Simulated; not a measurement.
# Si2Ge3C5: the cost of one run

Method: DFT PBE, scalar-relativistic, plane waves, PAW.

## 1. The system as given

Symmetry: P3m1, No. 156, trigonal system. The conventional cell has a = 3.503 Å, b = 3.503 Å, c = 14.330 Å, α = 90.00°, β = 90.00°, γ = 120.00°. Si (site symmetry 3m) is surrounded by 4 C at 2.14 to 2.15 Å. Around Si (site symmetry 3m) lie 4 C at 2.15 Å. Ge (site symmetry 3m) is surrounded by 4 C at 2.14 to 2.15 Å. Ge (site symmetry 3m) is surrounded by 4 C at 2.15 Å. C (site symmetry 3m) is surrounded by 3 Ge at 2.14 Å and 1 Si at 2.15 Å. C (site symmetry 3m) has 3 Si at 2.14 Å and 1 Ge at 2.15 Å as nearest neighbours. C (site symmetry 3m) is surrounded by 4 Ge at 2.14 to 2.15 Å. Only part of the 10 independent sites is listed.

Structure file:

```
CELL_PARAMETERS angstrom
3.50339 0.00000 0.00000
-1.75170 3.03403 0.00000
0.00000 0.00000 14.32968
ATOMIC_POSITIONS crystal
Si 0.00000 0.00000 0.39973
Si 0.00000 0.00000 0.80008
Ge 0.33333 0.66667 0.00008
Ge 0.66667 0.33333 0.19991
Ge 0.33333 0.66667 0.59978
C 0.00000 0.00000 0.95044
C 0.66667 0.33333 0.35002
C 0.33333 0.66667 0.15011
C 0.00000 0.00000 0.54973
C 0.33333 0.66667 0.75011
```

The start is an ordering of an alloy on its end members' structure types: elements ordered on the sites of the SiC type, Si/Ge on Si (P3m1, No. 156).

## 2. The guess as it stands, on a coarse mesh

input.yaml

```yaml
crystal:
  lattice:
    - [3.50339282, 0.0, 0.0]
    - [-1.75169641, 3.03402718, 0.0]
    - [0.0, 0.0, 14.32968426]
  atoms:
    - { symbol: Si, position: [0.0, 0.0, 0.3997325] }
    - { symbol: Si, position: [0.0, 0.0, 0.80007768] }
    - { symbol: Ge, position: [0.33333333, 0.66666667, 8.288e-05] }
    - { symbol: Ge, position: [0.66666667, 0.33333333, 0.19990902] }
    - { symbol: Ge, position: [0.33333333, 0.66666667, 0.59978169] }
    - { symbol: C, position: [0.0, 0.0, 0.95044398] }
    - { symbol: C, position: [0.66666667, 0.33333333, 0.35002157] }
    - { symbol: C, position: [0.33333333, 0.66666667, 0.1501115] }
    - { symbol: C, position: [0.0, 0.0, 0.54972738] }
    - { symbol: C, position: [0.33333333, 0.66666667, 0.75011176] }
basis:
  ecutwfc: 420
kpoints:
  mp_grid: { grid: [6, 6, 2] }
hamiltonian:
  xc: pbe
scf:
  occupations: { method: gaussian, width: 0.1 }
  lower_state_search: "off"
output:
  forces: true
  stress: true
  eigenvalues: true
```

Launch:

```console
dft run input.yaml --threads 1 --pin off --max-ram 2560MiB --backend cpu --events-out ev --progress --plain --runs-dir out
```

**Question.** How long does this run take on 1 thread of Intel Xeon at 2.50GHz (Skylake/Cascade Lake), shared host, and how much memory does it need?

About 17 s, with a peak of 0.4 GiB.
